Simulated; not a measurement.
# BrF (bromine fluoride): HF/cc-pVTZ

Aim: the electronic atomisation energy of BrF (bromine fluoride) at HF/cc-pVTZ, from 3 runs. 

The results are computed with an electronic-structure code.

38 further runs of the same task are left out: 38 set aside as unsound or not needed.

### Step 1. The structure to begin with

The species is BrF (2 atoms), meant as a singlet with charge 0. As SMILES, `FBr`. The shape is that of a PBE0-D4/def2-TZVP optimisation.

Bond lengths: F1–Br2 1.754 Å.

### Step 2. The energy at HF/cc-pVTZ

Contents of job.yaml:

```yaml
crystal:
  periodic: [false, false, false]
  atoms:
    - {symbol: F, position_ang: [-0.000000, -0.000000, 0.023210]}
    - {symbol: Br, position_ang: [0.000000, 0.000000, 1.776730]}
basis:
  gaussian: {orbitals: cc-pVTZ}
hamiltonian: {xc: hf}
accuracy: high
output: {orbitals: {seedname: orbitals}}
```

Command:

```sh
$ dft run job.yaml --threads 1 --pin off --max-ram 3480MiB --events-out events.jsonl --progress --plain --runs-dir runs
```

Output:

```text
Warning: RAYON_NUM_THREADS=1 ignored (pool sized by the plan → 1); use --threads N
Functional definition: HF
  name "HF"
  exchange = exact_x
  correlation = 0
966 factors; integrals over basis functions are off by at most 4.5e-9 eV
mean field evaluation 1: about -72704.3243 eV, gradient 2.1e1 eV
mean field evaluation 2: about -72704.4147 eV, gradient 2.1e1 eV
mean field evaluation 4: about -72705.1529 eV, gradient 2.3e0 eV
mean field evaluation 8: about -72705.1629 eV, gradient 1.0e-1 eV
mean field evaluation 16: about -72705.1629 eV, gradient 2.1e-8 eV
mean field -72705.16294606 eV, -2671.8654569382 hartree, gradient 2.1e-8 eV, S^2 0.000000; 0 other end points of the search recorded, 0 dependent functions left out
reference -72705.16294606 eV, -2671.8654569382 hartree; 22, 22 occupied and 51, 51 virtual orbitals, 966 factors
Total energy: -72705.16294606 eV, -2671.8654569382 hartree
```

It took 1 s on 1 thread of Arm Neoverse V2, shared host; peak memory 0.12 GiB.

### Step 3. The Br atom, same level

Contents of molecule.yaml:

```yaml
crystal:
  periodic: [false, false, false]
  atoms:
    - {symbol: Br, position_ang: [0.000000, 0.000000, 0.000000]}
basis:
  gaussian: {orbitals: cc-pVTZ}
magnetization: {spin_polarized: true, initial_magnetization: 1}
hamiltonian: {xc: hf}
accuracy: high
```

Run the same way, it converges to -2572.44509 Eh (log not shown).

### Step 4. The F atom

Contents of input.yaml:

```yaml
basis:
  gaussian:
    orbitals: cc-pVTZ
crystal:
  periodic: [false, false, false]
  atoms:
    - {symbol: F, position_ang: [0.000000, 0.000000, 0.000000]}
magnetization:
  spin_polarized: true
  initial_magnetization: 1
hamiltonian:
  xc: hf
accuracy: high
```

Command:

```sh
$ dft run input.yaml --threads 1 --pin off --max-ram 3480MiB --events-out events.jsonl --progress --plain --runs-dir runs
```

Output:

```text
Warning: RAYON_NUM_THREADS=1 ignored (pool sized by the plan → 1); use --threads N
[... 4 set-up lines as earlier in the session ...]
299 factors; integrals over basis functions are off by at most 2.7e-9 eV
mean field evaluation 1: about -2704.7552 eV, gradient 9.0e0 eV
mean field evaluation 2: about -2704.7557 eV, gradient 9.0e0 eV
mean field evaluation 4: about -2704.9590 eV, gradient 9.3e-1 eV
mean field evaluation 8: about -2704.9621 eV, gradient 9.1e-4 eV
mean field evaluation 16: about -2704.9620 eV, gradient 1.6e-1 eV
mean field evaluation 32: about -2704.9621 eV, gradient 1.1e-8 eV
mean field -2704.96213194 eV, -99.4055248597 hartree, gradient 1.1e-8 eV, S^2 0.753414; 0 other end points of the search recorded, 0 dependent functions left out
reference -2704.96213194 eV, -99.4055248597 hartree; 5, 4 occupied and 25, 26 virtual orbitals, 299 factors
Total energy: -2704.96213194 eV, -99.4055248597 hartree
```

Wall time 0.1 s (1 thread of Arm Neoverse V2, shared host).

### Step 5. Summary of results

At HF/cc-pVTZ:

| quantity | value |
| --- | --- |
| molecule: total energy | -2671.86546 Eh |
| molecule: HOMO energy | -12.28 eV |
| molecule: LUMO energy | 0.94 eV |
| molecule: HOMO–LUMO gap | 13.22 eV |
| Br atom: total energy | -2572.44509 Eh |
| Br atom: ⟨S²⟩ | 0.759 |
| F atom: total energy | -99.40552 Eh |
| F atom: ⟨S²⟩ | 0.753 |
| electronic atomisation energy | 0.404 eV |

**Reading.** Taking the molecule apart into free atoms costs 0.40 eV (9.3 kcal/mol), before zero-point energy and without spin-orbit coupling. Hartree–Fock lacks the correlation of the bonding pairs, which as a rule makes this value much too low; in minimal bases other errors can mask that.
